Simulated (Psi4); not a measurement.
**CH5FGeO (SMILES [CH3][GeH]([OH])[F]) at B3LYP/aug-cc-pVDZ (density fitting with cc-pvtz-jkfit, sweep point 4)**

Aim: the vertical ionisation energy of CH5FGeO at B3LYP/aug-cc-pVDZ (density fitting with cc-pvtz-jkfit, sweep point 4), from 2 runs. 

The calculation is run with Psi4 1.11.

8 further runs of the same task are left out: 2 for a known fault of the program, 4 that didn't finish, 2 set aside as unsound or not needed.

### 1 The system as given

The species is CH5FGeO (9 atoms), meant as a singlet with charge 0. As SMILES, `[CH3][GeH]([OH])[F]`. Geometry: relaxed at PBE0-D4/def2-TZVP. This is one conformer, not always the lowest.

Bond lengths: C1–Ge2 1.923 Å, Ge2–O3 1.766 Å, Ge2–F4 1.745 Å, C1–H5 1.090 Å, C1–H6 1.091 Å, C1–H7 1.090 Å, Ge2–H8 1.538 Å, O3–H9 0.960 Å. Some angles: C1–Ge2–O3 107.0°, C1–Ge2–F4 108.4°, O3–Ge2–F4 106.8°, C1–Ge2–H8 118.4°, O3–Ge2–H8 111.2°, F4–Ge2–H8 104.4°, Ge2–C1–H5 108.9°, Ge2–C1–H6 110.1°, Ge2–C1–H7 110.2°, Ge2–O3–H9 113.6°.

### 2 A single-point energy at B3LYP/aug-cc-pVDZ (density fitting with cc-pvtz-jkfit, sweep point 4)

Input file job.dat:

```
memory 1.6 GB

molecule system {
  0 1
  C     -0.669000     0.976900    -0.584200
  Ge     0.088300    -0.643700     0.121500
  O      1.270000    -0.170700     1.345500
  F      0.974400    -1.438600    -1.153800
  H      0.138900     1.624900    -0.924600
  H     -1.237900     1.493500     0.189700
  H     -1.327100     0.751300    -1.423500
  H     -0.865500    -1.725100     0.656800
  H      1.716500    -0.914700     1.755500
  symmetry c1
}

set {
  basis aug-cc-pVDZ
  puream true
  scf_type df
  dft_radial_points 99
  dft_spherical_points 590
  df_basis_scf cc-pvtz-jkfit
}

energy('b3lyp')
```

Launch:

```console
$ psi4 -n 1 job.dat job.out
```

job.out:

```text
[...]
  Running in c1 symmetry.
[...]
  Nuclear repulsion =  316.990008417653371
[...]
  Multiplicity = 1
[...]
  Nalpha       = 30
  Nbeta        = 30
[...]
    Number of basis functions: 150
[...]
   @DF-RKS iter   1: -2292.45808339857103   -3.04410e+00   9.59211e-03 DIIS/ADIIS
[...]
   @DF-RKS iter   9: -2293.30181599328034   -4.49019e-07   3.50756e-07 DIIS
[...]
    Orbital Energies [Eh]
    ---------------------
    Doubly Occupied:
       1A   -398.815443     2A    -49.854408     3A    -44.376875
       4A    -44.376312     5A    -44.375692     6A    -24.673044
       7A    -19.158403     8A    -10.197839     9A     -6.277229
      10A     -4.450268    11A     -4.448130    12A     -4.445575
      13A     -1.280657    14A     -1.271120    15A     -1.265666
      16A     -1.264762    17A     -1.264487    18A     -1.138966
      19A     -0.999388    20A     -0.724508    21A     -0.567237
      22A     -0.491399    23A     -0.444852    24A     -0.427242
      25A     -0.412056    26A     -0.409736    27A     -0.398180
      28A     -0.356580    29A     -0.339615    30A     -0.321123
[...]
  @DF-RKS Final Energy: -2293.30181599328034
   => Energetics <=
    Nuclear Repulsion Energy =            316.9900084176533710
    One-Electron Energy =               -3822.9238073255132804
    Two-Electron Energy =                1297.5909141849422213
    DFT Exchange-Correlation Energy =     -84.9589312703623136
    Empirical Dispersion Energy =           0.0000000000000000
    VV10 Nonlocal Energy =                  0.0000000000000000
    Total Energy =                      -2293.3018159932803428
[...]
 Multipole Moments:
 ------------------------------------------------------------------------------------
     Multipole            Electronic (a.u.)      Nuclear  (a.u.)        Total (a.u.)
 ------------------------------------------------------------------------------------
 L = 1.  Multiply by 2.5417464519 to convert [e a0] to [Debye]
 Dipole X            :          0.9577799           -1.6213398           -0.6635600
 Dipole Y            :         -5.5153630            5.6545829            0.1392199
 Dipole Z            :          0.1120612            0.2756004            0.3876616
 Magnitude           :                                                    0.7810093
[...]
```

Run time: 65 s. Hardware: 1 thread of AMD EPYC 7R43 (Zen 3), shared host; peak memory 1.4 GiB.

### 3 The doublet cation

job.dat: that of step 2 with these lines changed.

```diff
@@ -2,4 +2,4 @@
 
-molecule system {
-  0 1
+molecule {
+  1 2
   C     -0.669000     0.976900    -0.584200
@@ -16,11 +16,11 @@
 
-set {
-  basis aug-cc-pVDZ
-  puream true
-  scf_type df
-  dft_radial_points 99
-  dft_spherical_points 590
-  df_basis_scf cc-pvtz-jkfit
-}
+set basis aug-cc-pVDZ
+set reference uks
+set puream true
+set scf_type df
+set dft_radial_points 99
+set dft_spherical_points 590
+set df_basis_scf cc-pvtz-jkfit
+set maxiter 100
 
-energy('b3lyp')
+energy("b3lyp")
```

Launch:

```console
$ psi4 -i job.dat -o job.out -n 1
```

job.out:

```text
[...]
  Running in c1 symmetry.
[...]
  Nuclear repulsion =  316.990008417653371
[...]
  Multiplicity = 2
[...]
  Nalpha       = 30
  Nbeta        = 29
[...]
    Number of basis functions: 150
[...]
   @DF-UKS iter   1: -2292.13708745107715   -2.72310e+00   9.19607e-03 DIIS/ADIIS
[...]
   @DF-UKS iter  13: -2292.89183735773940   -3.76535e-07   9.64137e-07 DIIS
[...]
   @S^2 Observed:                7.585861830E-01
[...]
    Orbital Energies [Eh]
    ---------------------
    Alpha Occupied:
       1A   -399.078074     2A    -50.116777     3A    -44.638996
       4A    -44.638797     5A    -44.638430     6A    -24.912016
       7A    -19.450832     8A    -10.433917     9A     -6.538549
      10A     -4.710212    11A     -4.709152    12A     -4.708541
      13A     -1.538416    14A     -1.532892    15A     -1.528225
      16A     -1.526375    17A     -1.525189    18A     -1.373689
      19A     -1.280672    20A     -0.956614    21A     -0.822219
      22A     -0.750833    23A     -0.684047    24A     -0.656626
      25A     -0.643805    26A     -0.637749    27A     -0.635663
      28A     -0.618612    29A     -0.605578    30A     -0.585930
    Alpha Virtual:
[...]
  @DF-UKS Final Energy: -2292.89183735773940
   => Energetics <=
    Nuclear Repulsion Energy =            316.9900084176533710
    One-Electron Energy =               -3807.8267639049527133
    Two-Electron Energy =                1282.6087943020299917
    DFT Exchange-Correlation Energy =     -84.6638761724699833
    Empirical Dispersion Energy =           0.0000000000000000
    VV10 Nonlocal Energy =                  0.0000000000000000
    Total Energy =                      -2292.8918373577389502
[...]
 Multipole Moments:
 ------------------------------------------------------------------------------------
     Multipole            Electronic (a.u.)      Nuclear  (a.u.)        Total (a.u.)
 ------------------------------------------------------------------------------------
 L = 1.  Multiply by 2.5417464519 to convert [e a0] to [Debye]
 Dipole X            :          0.7195533           -1.6213398           -0.9017866
 Dipole Y            :         -5.2413564            5.6545829            0.4132265
 Dipole Z            :          0.5563797            0.2756004            0.8319801
 Magnitude           :                                                    1.2946683
[...]
```

It took 2.3 min on 1 thread of AMD EPYC 7R43 (Zen 3), shared host; peak memory 1.4 GiB.

### 4 Outcome

Level: B3LYP/aug-cc-pVDZ (density fitting with cc-pvtz-jkfit, sweep point 4).

| quantity | value |
| --- | --- |
| singlet CH5FGeO: total energy | -2293.30182 Eh |
| singlet CH5FGeO: dipole moment | 1.99 D |
| singlet CH5FGeO: HOMO energy | -8.74 eV |
| singlet CH5FGeO: LUMO energy | -0.51 eV |
| singlet CH5FGeO: HOMO–LUMO gap | 8.23 eV |
| doublet cation: total energy | -2292.89184 Eh |
| doublet cation: HOMO energy (highest over α and β) | -15.28 eV |
| doublet cation: LUMO energy (lowest over α and β) | -13.57 eV |
| doublet cation: ⟨S²⟩ | 0.759 |
| vertical ionisation energy (to the doublet cation) | 11.156 eV |

What this shows: Removing an electron at fixed nuclei costs 11.16 eV (257 kcal/mol). −ε(HOMO) before ionisation, 8.74 eV, is 2.42 eV below this ionisation energy.
